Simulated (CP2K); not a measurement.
# C3H2F4 (SMILES F/C=C/C(F)(F)F) at B3LYP/6-31G(d) (spherical functions)

What is the energy change on altering one bond length of C3H2F4 at B3LYP/6-31G* (spherical functions)? 

The results are computed with CP2K 2026.2.

2 further runs of the same task are left out: 2 set aside as unsound or not needed.

## Step 1: Starting point

C3H2F4 has 9 atoms, charge 0, and is taken as a singlet. As SMILES, `F/C=C/C(F)(F)F`. The shape is that of a PBE0-D4/def2-TZVP optimisation.

Bond lengths: F1–C2 1.325 Å, C2–C3 1.319 Å, C3–C4 1.485 Å, C4–F5 1.341 Å, C4–F6 1.341 Å, C4–F7 1.339 Å, C2–H8 1.083 Å, C3–H9 1.082 Å. Some angles: F1–C2–C3 121.5°, C2–C3–C4 121.6°, C3–C4–F5 111.3°, C3–C4–F6 111.3°, C3–C4–F7 112.7°, F5–C4–F6 106.6°, F5–C4–F7 107.3°, F6–C4–F7 107.3°, F1–C2–H8 113.1°, C3–C2–H8 125.3°.

## Step 2: A single-point energy at B3LYP/6-31G(d) (spherical functions)

The input, mol.inp:

```
&FORCE_EVAL
   METHOD Quickstep
   &DFT
      BASIS_SET_FILE_NAME ./6_31gs.basis
      POTENTIAL_FILE_NAME POTENTIAL
      &QS
         METHOD GAPW
         EPS_DEFAULT 1.0E-10
      &END
      # plane-wave cutoff in Ry
      &MGRID
         CUTOFF 280
         REL_CUTOFF 50
         NGRIDS 4
      &END
      # cluster boundary conditions
      &POISSON
         PERIODIC NONE
         POISSON_SOLVER MULTIPOLE
      &END
      # self-consistent field
      &SCF
         SCF_GUESS ATOMIC
         EPS_SCF 1.0E-07
         MAX_SCF 150
         ADDED_MOS 5
         &DIAGONALIZATION
            ALGORITHM STANDARD
         &END
         &MIXING
            METHOD DIRECT_P_MIXING
            ALPHA 0.4
         &END
      &END
      &XC
         &XC_FUNCTIONAL
            &HYB_GGA_XC_B3LYP
            &END
         &END
         &HF
            FRACTION 0.2
            &SCREENING
               EPS_SCHWARZ 1.0E-10
            &END
            &MEMORY
               MAX_MEMORY 1050
            &END
         &END
      &END
      # extra output
      &PRINT
         &MOMENTS
            PERIODIC F
            REFERENCE COM
            MAX_MOMENT 1
         &END
         &MO ON
            ENERGIES T
            OCCUPATION_NUMBERS T
            NDIGITS 6
            &EACH
               QS_SCF 0
            &END
            ADD_LAST NUMERIC
         &END
         &LOWDIN ON
         &END
         &HIRSHFELD OFF
         &END
         &MO_MOLDEN ON
            NDIGITS 8
         &END
      &END
   &END
   # atoms, cell and kinds
   &SUBSYS
      &CELL
         ABC 9.7 11.2 10
         PERIODIC NONE
      &END
      &COORD
         UNIT bohr
         F      1.1154864    -3.8906437     2.6818048
         C      1.0441115    -2.1859974     0.8479768
         C     -0.4636632    -0.2055455     0.9668406
         C     -0.5461309     1.7062715    -1.0862713
         F     -2.8710420     1.8902364    -2.0773381
         F      0.0582414     4.0100555    -0.2211169
         F      1.0412391     1.1732365    -2.9825547
         H      2.3250056    -2.6080299    -0.6922445
         H     -1.7032857     0.1104167     2.5628844
      &END
      &TOPOLOGY
         &CENTER_COORDINATES
         &END
      &END
      &KIND F
         BASIS_SET 6-31Gs
         POTENTIAL ALL
         LEBEDEV_GRID 194
         RADIAL_GRID 100
      &END
      &KIND C
         BASIS_SET 6-31Gs
         POTENTIAL ALL
         LEBEDEV_GRID 194
         RADIAL_GRID 100
      &END
      &KIND H
         BASIS_SET 6-31Gs
         POTENTIAL ALL
         LEBEDEV_GRID 194
         RADIAL_GRID 100
      &END
   &END
&END

&GLOBAL
   PROJECT mol
   RUN_TYPE ENERGY
   PRINT_LEVEL MEDIUM
&END
```

The run is started by

```console
$ OMP_NUM_THREADS=1 cp2k.psmp -i mol.inp > mol.out 2>&1
```

Log:

```text
CP2K| version string:                                       CP2K version 2026.2
[...]
 GLOBAL| Method name                                                        CP2K
[...]
 GLOBAL| Run type                                                         ENERGY
[...]
 DFT| Spin restricted Kohn-Sham (RKS) calculation                            RKS
 DFT| Multiplicity                                                             1
[...]
 DFT| Charge                                                                   0
[...]
 FUNCTIONAL| HYB_GGA_XC_B3LYP:
[...]
 QS| Method:                                                                GAPW
[...]
 QS| Density cutoff [a.u.]:                                                140.0
[...]
 QS| Relative density cutoff [a.u.]:                                        25.0
[...]
                             - Atoms:                                          9
[...]
                             - Spherical basis functions:                    102
[...]
 Number of electrons:                                                         56
[...]
     1 P_Mix/Diag. 0.40E+00    4.8     0.64838913      -516.0961018343 -5.16E+02
[...]
    14 DIIS/Diag.  0.31E-06    1.5     0.00000009      -514.8491193723 -1.48E-12
  *** SCF run converged in    14 steps ***
[...]
  Overlap energy of the core charge distribution:               0.00000868531120
  Self energy of the core charge distribution:               -508.41274651408520
  Core Hamiltonian energy:                                    -39.36578836467714
  Hartree energy:                                             115.30846643203128
  Exchange-correlation energy:                                -16.78403671820032
  Hartree-Fock Exchange energy:                               -11.31678370080149
[...]
                     Mulliken Population Analysis
 #  Atom  Element  Kind  Atomic population                           Net charge
       1     F        1          9.272964                             -0.272964
       2     C        2          5.784564                              0.215436
       3     C        2          6.310622                             -0.310622
       4     C        2          5.116791                              0.883209
       5     F        1          9.287668                             -0.287668
       6     F        1          9.287684                             -0.287684
       7     F        1          9.289669                             -0.289669
       8     H        3          0.833018                              0.166982
       9     H        3          0.817020                              0.182980
 # Total charge                             56.000000                  0.000000
[...]
  Dipole moment [Debye]
    X=  0.3472777E+00 Y= -0.9259390E+00 Z=  0.5073686E+00  Total=      1.1114800
 ENERGY| Total FORCE_EVAL ( QS ) energy [hartree]           -514.849119372307996
[...]
```

Wall time 25 s (1 thread of Arm Neoverse V1, shared host); peak memory 0.68 GiB.

## Step 3: The distorted shape at the same level

The input, job.inp:

```
&GLOBAL
    PROJECT job
    RUN_TYPE ENERGY
    PRINT_LEVEL MEDIUM
&END GLOBAL

&FORCE_EVAL
    METHOD QS
    &DFT
        BASIS_SET_FILE_NAME ./6_31gs.basis
        POTENTIAL_FILE_NAME POTENTIAL
        CHARGE 0
        MULTIPLICITY 1
        &QS
            METHOD GAPW
            EPS_DEFAULT 1.0E-10
        &END QS
        &MGRID
            CUTOFF 280
            REL_CUTOFF 50
            NGRIDS 4
        &END MGRID
        &POISSON
            PERIODIC NONE
            POISSON_SOLVER MULTIPOLE
        &END POISSON
        &SCF
            SCF_GUESS ATOMIC
            EPS_SCF 1.0E-07
            MAX_SCF 150
            ADDED_MOS 10
            &DIAGONALIZATION
                ALGORITHM STANDARD
            &END DIAGONALIZATION
            &MIXING
                METHOD DIRECT_P_MIXING
                ALPHA 0.4
            &END MIXING
        &END SCF
        &XC
            &XC_FUNCTIONAL
                &HYB_GGA_XC_B3LYP
                &END HYB_GGA_XC_B3LYP
            &END XC_FUNCTIONAL
            &HF
                FRACTION 0.2
                &SCREENING
                    EPS_SCHWARZ 1.0E-10
                    SCREEN_ON_INITIAL_P F
                &END SCREENING
                &INTERACTION_POTENTIAL
                    POTENTIAL_TYPE COULOMB
                &END INTERACTION_POTENTIAL
                &MEMORY
                    MAX_MEMORY 1050
                &END MEMORY
            &END HF
        &END XC
        &PRINT
            &MOMENTS
                PERIODIC F
                REFERENCE COM
                MAX_MOMENT 1
            &END MOMENTS
            &MO ON
                ENERGIES T
                OCCUPATION_NUMBERS T
                NDIGITS 6
                &EACH
                    QS_SCF 0
                &END EACH
                ADD_LAST NUMERIC
            &END MO
            &LOWDIN ON
            &END LOWDIN
            &HIRSHFELD OFF
            &END HIRSHFELD
            &MO_MOLDEN ON
                NDIGITS 8
            &END MO_MOLDEN
        &END PRINT
    &END DFT
    &SUBSYS
        &CELL
            ABC [angstrom] 10.1 11.2 10
            PERIODIC NONE
        &END CELL
        &COORD
            F      0.251385    -1.947177     1.826669
            C      0.213615    -1.045117     0.856249
            C     -0.584265     0.002893     0.919149
            C     -0.627905     1.014583    -0.167311
            F     -1.858195     1.111933    -0.691761
            F     -0.308085     2.233693     0.290509
            F      0.212095     0.732513    -1.170781
            H      1.230340    -1.380110    -0.366320
            H     -1.240245     0.170093     1.763739
        &END COORD
        &TOPOLOGY
            &CENTER_COORDINATES
            &END CENTER_COORDINATES
        &END TOPOLOGY
        &KIND F
            BASIS_SET 6-31Gs
            POTENTIAL ALL
            LEBEDEV_GRID 194
            RADIAL_GRID 100
        &END KIND
        &KIND C
            BASIS_SET 6-31Gs
            POTENTIAL ALL
            LEBEDEV_GRID 194
            RADIAL_GRID 100
        &END KIND
        &KIND H
            BASIS_SET 6-31Gs
            POTENTIAL ALL
            LEBEDEV_GRID 194
            RADIAL_GRID 100
        &END KIND
    &END SUBSYS
&END FORCE_EVAL
```

The run is started by

```console
$ OMP_NUM_THREADS=1 cp2k.psmp -i job.inp -o job.out
```

Log, shortened:

```text
CP2K| version string:                                       CP2K version 2026.2
[...]
 GLOBAL| Method name                                                        CP2K
[...]
 GLOBAL| Run type                                                         ENERGY
[...]
 DFT| Spin restricted Kohn-Sham (RKS) calculation                            RKS
 DFT| Multiplicity                                                             1
[...]
 DFT| Charge                                                                   0
[...]
 FUNCTIONAL| HYB_GGA_XC_B3LYP:
[...]
 QS| Method:                                                                GAPW
[...]
 QS| Density cutoff [a.u.]:                                                140.0
[...]
 QS| Relative density cutoff [a.u.]:                                        25.0
[...]
                             - Atoms:                                          9
[...]
                             - Spherical basis functions:                    102
[...]
 Number of electrons:                                                         56
[...]
     1 P_Mix/Diag. 0.40E+00    4.9     0.64811339      -515.9228465293 -5.16E+02
[...]
    15 DIIS/Diag.  0.14E-06    1.6     0.00000008      -514.7700626710 -7.96E-13
  *** SCF run converged in    15 steps ***
[...]
  Overlap energy of the core charge distribution:               0.00000764323836
  Self energy of the core charge distribution:               -508.41274651408520
  Core Hamiltonian energy:                                    -39.71211575811739
  Hartree energy:                                             115.63628959203254
  Exchange-correlation energy:                                -16.67969751517679
  Hartree-Fock Exchange energy:                               -11.28284806438363
[...]
                     Mulliken Population Analysis
 #  Atom  Element  Kind  Atomic population                           Net charge
       1     F        1          9.249193                             -0.249193
       2     C        2          5.746950                              0.253050
       3     C        2          6.315244                             -0.315244
       4     C        2          5.112251                              0.887749
[...]
  Dipole moment [Debye]
    X=  0.1953414E+00 Y= -0.8951573E+00 Z=  0.7126715E+00  Total=      1.1607608
 ENERGY| Total FORCE_EVAL ( QS ) energy [hartree]           -514.770062670992047
[...]
```

Wall time 28 s (1 thread of Arm Neoverse V1, shared host); peak memory 0.71 GiB.

## Step 4: What came out

At B3LYP/6-31G* (spherical functions):

| quantity | value |
| --- | --- |
| first shape: total energy | -514.84912 Eh |
| first shape: dipole moment | 1.11 D |
| first shape: HOMO energy | -7.87 eV |
| first shape: LUMO energy | -0.33 eV |
| first shape: HOMO–LUMO gap | 7.54 eV |
| distorted shape: total energy | -514.77006 Eh |
| distorted shape: dipole moment | 1.16 D |
| distorted shape: HOMO energy | -7.98 eV |
| distorted shape: LUMO energy | -1.09 eV |
| distorted shape: HOMO–LUMO gap | 6.89 eV |
| energy change with the C2–H8 bond stretched from 1.083 to 1.625 Å | 2.151 eV |

**Reading.** With the C2–H8 bond stretched from 1.083 to 1.625 Å the energy rises by 2.15 eV (50 kcal/mol). The first shape isn't relaxed at this level, so the change isn't measured from a minimum.
